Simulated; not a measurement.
# ZnCd3O4: further runs on a relaxed guess

The task, for ZnCd3O4: see whether it has a gap, which orbitals make up the states near it and how charge is shared, tighten the relaxation and test it by its phonons.

Computed with an electronic-structure code (DFT PBE, scalar-relativistic, plane waves, PAW, unless a step's input says otherwise).

**1. Starting point**

Symmetry: P-43m, No. 215, cubic system. Conventional cell: a = 4.999 Å, b = 4.999 Å, c = 4.999 Å, α = 90.00°, β = 90.00°, γ = 90.00°. Zn (site symmetry -43m) is surrounded by 4 O at 2.01 Å. Cd (site symmetry -42m) has 4 O at 2.22 Å as nearest neighbours. Around O (site symmetry 3m) lie 1 Zn at 2.01 Å and 3 Cd at 2.22 Å.

Coordinates:

```cif
data_structure
_symmetry_space_group_name_H-M 'P 1'
_symmetry_Int_Tables_number 1
_cell_length_a 4.9987
_cell_length_b 4.9987
_cell_length_c 4.9987
_cell_angle_alpha 90.000
_cell_angle_beta 90.000
_cell_angle_gamma 90.000
_cell_volume 124.90
loop_
_atom_site_label
_atom_site_type_symbol
_atom_site_fract_x
_atom_site_fract_y
_atom_site_fract_z
_atom_site_occupancy
Zn1 Zn 0.00000 0.00000 0.00000 1
Cd1 Cd 0.00000 0.50000 0.50000 1
Cd2 Cd 0.50000 0.00000 0.50000 1
Cd3 Cd 0.50000 0.50000 0.00000 1
O1 O 0.76782 0.76782 0.23218 1
O2 O 0.76782 0.23218 0.76782 1
O3 O 0.23218 0.76782 0.76782 1
O4 O 0.23218 0.23218 0.23218 1
```

The cell was relaxed beforehand at this level, from a generated guess; it needn't be the stable form of this composition. At a tolerance of 0.05 Å it has space group P-43m (No. 215); it has 15.61 Å³/atom, an uncorrected energy of -1.09 eV/atom over the elements.

**2. Electronic structure at the relaxed geometry**

File input.yaml:

```yaml
crystal:
  lattice:
    - [4.9987277107, 0.0, 0.0]
    - [0.0, 4.9987277107, 0.0]
    - [0.0, 0.0, 4.9987277107]
  atoms:
    - { symbol: Zn, position: [0.0, 0.0, 0.0] }
    - { symbol: Cd, position: [0.0, 0.5, 0.5] }
    - { symbol: Cd, position: [0.5, 0.0, 0.5] }
    - { symbol: Cd, position: [0.5, 0.5, 0.0] }
    - { symbol: O, position: [0.76782371, 0.76782371, 0.23217629] }
    - { symbol: O, position: [0.76782371, 0.23217629, 0.76782371] }
    - { symbol: O, position: [0.23217629, 0.76782371, 0.76782371] }
    - { symbol: O, position: [0.23217629, 0.23217629, 0.23217629] }
basis:
  ecutwfc: 420
kpoints:
  mp_grid: { grid: [8, 8, 8] }
  band_path:
    path:
      - [[0.0, 0.0, 0.0], [0.0, 0.5, 0.0], [0.5, 0.5, 0.0], [0.0, 0.0, 0.0], [0.5, 0.5, 0.5], [0.0, 0.5, 0.0]]
      - [[0.5, 0.5, 0.5], [0.5, 0.5, 0.0]]
    npoints: 14
hamiltonian:
  xc: pbe
scf:
  occupations: { method: gaussian, width: 0.1 }
  n_extra_bands: 20
output:
  forces: true
  stress: true
  eigenvalues: true
  populations: true
  dos: { projected: true, de: 0.02, nscf_kmesh: { grid: [10, 10, 10] } }
  bader: true
```

Launch:

```
dft run input.yaml --threads 1 --pin off --max-ram 2560MiB --backend cpu --events-out ev --progress --plain --runs-dir out
```

Log:

```text
Warning: RAYON_NUM_THREADS=1 ignored (pool sized by the plan → 1); use --threads N
scf.n_extra_bands = 20 over 48 filled bands (N_el = 96.0): the run solves 68 bands
Engine: dft, x86_64-unknown-linux-gnu
Pseudopotentials: kind: paw
Pseudopotential: Zn, paw, valence charge 12, recommended cutoff 420 eV (normal), Zn.paw
Pseudopotential: Cd, paw, valence charge 20, recommended cutoff 420 eV (normal), Cd.paw
Pseudopotential: O, paw, valence charge 6, recommended cutoff 420 eV (normal), O.paw
Functional definition: PBE
  parameter kappa = 0.804
  parameter beta = 0.06672455060314922
  exchange = pbe_x(kappa = kappa, mu = beta*pi^2/3)
  correlation = pbe_c(beta = beta)
Crystal: 8 atoms, lattice volume = 124.905 Å³
Basis set: ecut = 420 eV, 2469 PW (Γ), exchange–correlation on 72×72×72 points (8 copies of the dense FFT grid, shifted against one another)
Bands: 68, of which v1, the nominal top of the filled ones, is band 48 counted from 1 (47 counted from 0)
Symmetry: 24 space group operations
Space group: P-43m (ITA 215), of the structure as read, at distance tolerance 5.0e-5 Å
k-points: 35 of 512 (time reversal used)
Non-local potential: Zn, projectors of the file, l = 0: 2, l = 1: 2, l = 2: 3, l = 3: 1
Non-local potential: Cd, projectors of the file, l = 0: 3, l = 1: 2, l = 2: 2, l = 3: 1
Non-local potential: O, projectors of the file, l = 0: 2, l = 1: 2, l = 2: 1
PAW form: soft (Blöchl's): semilocal exchange-correlation on the pseudo side does not see the compensation charge
PAW one-centre angular grid: Zn, 590 points (default); XC on 64 Gauss nodes
PAW one-centre angular grid: Cd, 590 points (default); XC on 64 Gauss nodes
PAW one-centre angular grid: O, 110 points (default); XC on 64 Gauss nodes
Initial density: superposition of atomic densities (neutral atoms: chi_scale 0, normalization atom), corrected by the library's trained network
Initial wavefunctions: pseudopotential atomic-orbital guess
Functional: x = pbe(κ = 0.804, μ = 0.2195149727645171), c = pbe(β = 0.06672455060314922)
SCF iter   1: F=—  HF=-30350.966238 eV  |F-HF|=—  |Δ(HF+E_count)|=         —  Δρ=9.31e-4  dr2=1.03e-3  ethr=1.77e-3  ⟨swp⟩=5.2  Hψ=8548  notcnv=0  defer=293
preconditioner: auto → Resta (q_TF=auto, 2.611 Å⁻¹)  ε∞=4.2  [insulator: Δε(μ)=0.568 eV  Ē_g=15.711 eV  σ=0.100 eV  W_gap=0.92  n_scr=32 (ndim 8)  ℏωp=28.2 eV  f_vac=0.112  D(μ)=0.13/eV (n_scr^D=0)  ε∞_Penn≈4.2]
SCF iter   2: F=—  HF=-30350.968565 eV  |F-HF|=—  |Δ(HF+E_count)|=   2.33e-3  Δρ=4.54e-4  dr2=2.48e-4  ethr=1.07e-6  ⟨swp⟩=2.3  Hψ=4197  notcnv=0  defer=332
SCF iter   3: F=—  HF=-30350.968794 eV  |F-HF|=—  |Δ(HF+E_count)|=   2.29e-4  Δρ=2.74e-4  dr2=1.05e-4  ethr=2.59e-7  ⟨swp⟩=2.0  Hψ=2482  notcnv=0  defer=332
SCF iter   4: F=—  HF=-30350.968827 eV  |F-HF|=—  |Δ(HF+E_count)|=   3.35e-5  Δρ=7.43e-5  dr2=5.80e-6  ethr=1.10e-7  ⟨swp⟩=2.0  Hψ=2492  notcnv=0  defer=332
SCF iter   5: F=—  HF=-30350.969025 eV  |F-HF|=—  |Δ(HF+E_count)|=   1.98e-4  Δρ=2.94e-5  dr2=1.50e-6  ethr=6.04e-9  ⟨swp⟩=2.0  Hψ=2881  notcnv=0  defer=332
SCF iter   6: F=—  HF=-30350.969027 eV  |F-HF|=—  |Δ(HF+E_count)|=   1.49e-6  Δρ=1.47e-5  dr2=2.57e-7  ethr=1.56e-9  ⟨swp⟩=2.0  Hψ=3076  notcnv=0  defer=332
SCF iter   7: F=-30350.969027 eV  HF=-30350.969027 eV  |F-HF|=1.78e-8  |Δ(HF+E_count)|=   6.43e-8  Δρ=6.53e-6  dr2=4.14e-8  ethr=1.04e-10  ⟨swp⟩=11.6  Hψ=12531  notcnv=0
SCF 1 converged in 7 iterations: F = -30350.969027 eV  dr2 = 4.14e-8
NSCF: frozen V_eff on 86 k-points
NSCF: frozen V_eff on 56 k-points
SCF converged after 7 iterations
Free energy (F): -30350.969027 eV
Harris-Foulkes:  -30350.969027 eV  (|F-HF|=1.78e-8)
Internal energy: -30350.968393 eV  (E = F + TS)
E sigma→0 (E₀):  -30350.968710 eV
Entropy (-TS):   -0.000634 eV (-0.079 meV/atom)
Fermi energy:    8.209397 eV
--- Per-component energies (eV) ---
  E_band       = -1339.852248
  E_kinetic    = 2339.264508
  E_local      = -13088.046569  (includes V_loc(G=0)·N_el)
  E_nonlocal   = 917.090933
  E_hartree    = 5875.964709
  E_xc         = -958.072381
  E_vxc        = -1087.559432  (∫ρ·V_xc dr)
  E_paw        = -14717.319501  (= ΣΔE_a)
  E_vpaw       = -2172.544534  (= ΣTr[D̂ρ^β])
  E_aug_tail   = 0.009241  (compensation charges beyond the density's cutoff)
  E_ewald      = -10719.859332
  E_smearing   = -0.000634  (= −TS)
  E_closure    = 0.000000  (closes the sum)
  Σ components = -30350.969027   (vs F -30350.969027, Δ=0.00e0)
--- Forces (eV/Å), atoms counted from 1 ---
  atom   1  Zn    -0.00000000     0.00000000    -0.00000000
  atom   2  Cd    -0.00000000     0.00000000    -0.00000000
  atom   3  Cd    -0.00000000     0.00000000     0.00000000
  atom   4  Cd    -0.00000000     0.00000000    -0.00000000
  atom   5  O     -0.00462593    -0.00462593     0.00462593
  atom   6  O     -0.00462593     0.00462593    -0.00462593
  atom   7  O      0.00462593    -0.00462593    -0.00462593
  atom   8  O      0.00462593     0.00462593     0.00462593
  max |Σ_I F_I| component: 1.25e-16 eV/Å
--- Stress (GPa, compression-positive) ---
        0.028471      -0.000000      -0.000000
       -0.000000       0.028471      -0.000000
        0.000000      -0.000000       0.028471
  P = ⅓ Tr σ = 0.0285 GPa (0.285 kbar)
--- Band table (eV; the first three rows and the last of 35) ---
  k-point 0: bands = ["-92.1261", "-92.1258", "-92.1258", "-53.2638", "-53.2638", "-53.2638", "-53.1959", "-53.1959", "-53.1959", "-53.1953", "-53.1953", "-53.1953", "-8.8031", "-8.3361", "-8.3361", "-8.3361", "1.1444", "1.2302", "1.2302", "1.2302", "1.3744", "1.3744", "1.8526", "1.8526", "1.8526", "1.9038", "1.9038", "1.9038", "1.9492", "1.9492", "2.1438", "3.6105", "3.6105", "3.6105", "3.6670", "3.6670", "4.4430", "5.4454", "5.4454", "6.3390", "6.3390", "6.3390", "6.4027", "6.4027", "6.4027", "7.9687", "8.1105", "8.1105", "8.1105", "13.0896", "13.0896", "13.0896", "15.2080", "15.2080", "16.3355", "17.8377", "19.0552", "19.0552", "19.9711", "19.9711", "19.9711", "20.4028", "20.4028", "20.4028", "20.9635", "20.9635", "20.9635", "25.8993"]
  k-point 1: bands = ["-92.1261", "-92.1258", "-92.1258", "-53.2638", "-53.2638", "-53.2638", "-53.1959", "-53.1959", "-53.1959", "-53.1953", "-53.1953", "-53.1953", "-8.7862", "-8.3520", "-8.3363", "-8.3363", "1.1368", "1.2467", "1.2467", "1.2587", "1.3555", "1.4000", "1.8055", "1.8055", "1.8469", "1.8987", "1.9286", "1.9286", "1.9469", "1.9534", "2.1309", "3.5162", "3.6227", "3.6227", "3.6735", "3.6984", "4.4954", "5.4116", "5.4794", "6.2608", "6.2608", "6.3477", "6.3985", "6.4800", "6.4800", "7.4837", "8.0606", "8.0606", "8.6760", "12.8681", "13.2729", "13.2729", "15.1969", "15.3886", "16.3620", "17.7693", "18.8096", "18.9903", "19.7650", "19.7650", "20.0678", "20.2448", "20.2448", "20.8708", "20.8708", "20.9007", "21.0093", "24.8368"]
  k-point 2: bands = ["-92.1261", "-92.1258", "-92.1258", "-53.2638", "-53.2638", "-53.2638", "-53.1959", "-53.1958", "-53.1958", "-53.1954", "-53.1954", "-53.1953", "-8.7388", "-8.3968", "-8.3366", "-8.3366", "1.1203", "1.2949", "1.2949", "1.3050", "1.3362", "1.4683", "1.7174", "1.7174", "1.8422", "1.8841", "1.9273", "1.9539", "1.9539", "1.9644", "2.0955", "3.4027", "3.6582", "3.6582", "3.6822", "3.6907", "4.5756", "5.3283", "5.6126", "6.0784", "6.0784", "6.3657", "6.3894", "6.6891", "6.6891", "7.0113", "7.9107", "7.9107", "9.3769", "12.3384", "13.7664", "13.7664", "15.1712", "15.7381", "16.4958", "17.6226", "18.4768", "19.0005", "19.0279", "19.0279", "19.6949", "20.0747", "20.0747", "20.7206", "20.7206", "21.7947", "21.9476", "23.2086"]
  k-point 34: bands = ["-92.1259", "-92.1259", "-92.1259", "-53.2677", "-53.2618", "-53.2618", "-53.1976", "-53.1976", "-53.1976", "-53.1937", "-53.1937", "-53.1937", "-8.5254", "-8.4189", "-8.4189", "-8.4189", "1.3427", "1.3427", "1.3427", "1.4340", "1.4340", "1.4704", "1.4704", "1.4704", "1.9867", "1.9867", "1.9867", "2.0815", "2.0815", "2.0815", "2.2496", "3.5736", "3.5736", "3.5736", "3.6072", "3.8649", "3.8649", "4.1372", "4.1372", "4.1372", "7.3932", "7.3932", "7.3932", "7.4179", "7.4179", "7.4179", "7.6901", "7.6901", "12.1300", "12.4335", "12.4335", "12.4335", "14.9130", "14.9130", "14.9130", "15.0451", "19.8832", "19.8832", "20.1363", "20.1363", "20.1363", "20.8394", "20.8394", "20.8394", "22.5353", "23.3927", "23.3927", "23.3927"]
--- Löwdin populations: 8 sites ---
  site symbol       q [e]
     0     Zn     10.5778
     1     Cd     18.6342
     2     Cd     18.6342
     3     Cd     18.6342
     4      O      7.1887
     5      O      7.1887
     6      O      7.1887
     7      O      7.1887
  spilling = 0.007968 (of n_electrons = 96.000000)
--- Bader charges: 8 sites ---
  site symbol  charge [e]  shift [e]
     0     Zn      1.2127     0.0097
     1     Cd      1.1179     0.0019
     2     Cd      1.1179     0.0019
     3     Cd      1.1179     0.0019
     4      O     -1.1416     0.0010
     5      O     -1.1416     0.0010
     6      O     -1.1416     0.0010
     7      O     -1.1416     0.0010
  estimated error of the sums over rays = 3.3e-4 e
```

It took 6 min on 1 thread of Intel Xeon at 2.50GHz (Skylake/Cascade Lake), shared host; peak memory 0.71 GiB.

By site:

```tsv
atom	Löwdin electrons	Bader charge (e)	Bader volume (Å³)
Zn1	10.58	+1.21	11.9
Cd2	18.63	+1.12	18.2
Cd3	18.63	+1.12	18.2
Cd4	18.63	+1.12	18.2
O5	7.19	-1.14	14.6
O6	7.19	-1.14	14.6
O7	7.19	-1.14	14.6
O8	7.19	-1.14	14.6
```

The Löwdin counts miss 0.76 of the 96 electrons, which the atomic orbitals do not span, so they are no charges.

bands.tsv at the labelled points (eV, zero at the Fermi level; the bands nearest the Fermi level):

| point | band 45 | band 46 | band 47 | band 48 | band 49 | band 50 | band 51 | band 52 |
| --- | --- | --- | --- | --- | --- | --- | --- | --- |
| Γ | -1.81 | -0.24 | -0.10 | -0.10 | -0.10 | 4.88 | 4.88 | 4.88 |
| X | -1.00 | -1.00 | -0.74 | -0.74 | 2.58 | 2.81 | 6.52 | 6.52 |
| M | -0.85 | -0.78 | -0.78 | -0.48 | 3.76 | 4.36 | 4.36 | 5.29 |
| Γ | -1.81 | -0.24 | -0.10 | -0.10 | -0.10 | 4.88 | 4.88 | 4.88 |
| R | -0.79 | -0.79 | -0.52 | -0.52 | 3.92 | 4.22 | 4.22 | 4.22 |
| X | -1.00 | -1.00 | -0.74 | -0.74 | 2.58 | 2.81 | 6.52 | 6.52 |
| R | -0.79 | -0.79 | -0.52 | -0.52 | 3.92 | 4.22 | 4.22 | 4.22 |
| M | -0.85 | -0.78 | -0.78 | -0.48 | 3.76 | 4.36 | 4.36 | 5.29 |

Counts of states by energy window (eV from the Fermi level), total and by projection:

| from | to | total | Zn 3d | Cd 5s | Cd 4d | O 2p |
| --- | --- | --- | --- | --- | --- | --- |
| -7 | -6 | 28.47 | 0.27 | 0.14 | 26.07 | 1.81 |
| -6 | -5 | 0.00 | 0.00 | 0.00 | 0.00 | 0.00 |
| -5 | -4 | 10.35 | 7.87 | 0.23 | 0.58 | 1.52 |
| -4 | -3 | 4.57 | 0.42 | 0.60 | 0.32 | 2.85 |
| -3 | -2 | 4.42 | 0.43 | 0.41 | 0.36 | 2.92 |
| -2 | -1 | 9.09 | 0.59 | 0.19 | 0.66 | 7.22 |
| -1 | 0 | 5.56 | 0.34 | 0.03 | 0.46 | 4.60 |
| 0 | 1 | 0.09 | 0.00 | 0.03 | 0.00 | 0.04 |
| 1 | 2 | 0.42 | 0.00 | 0.18 | 0.00 | 0.15 |
| 2 | 3 | 0.94 | 0.00 | 0.47 | 0.00 | 0.29 |
| 3 | 4 | 1.28 | 0.00 | 0.62 | 0.00 | 0.30 |
| 4 | 5 | 2.29 | 0.00 | 1.09 | 0.01 | 0.43 |
| 5 | 6 | 2.20 | 0.00 | 0.55 | 0.01 | 0.29 |

Below -7 eV lie 34 or so more states.

[end of part 1 of 2]
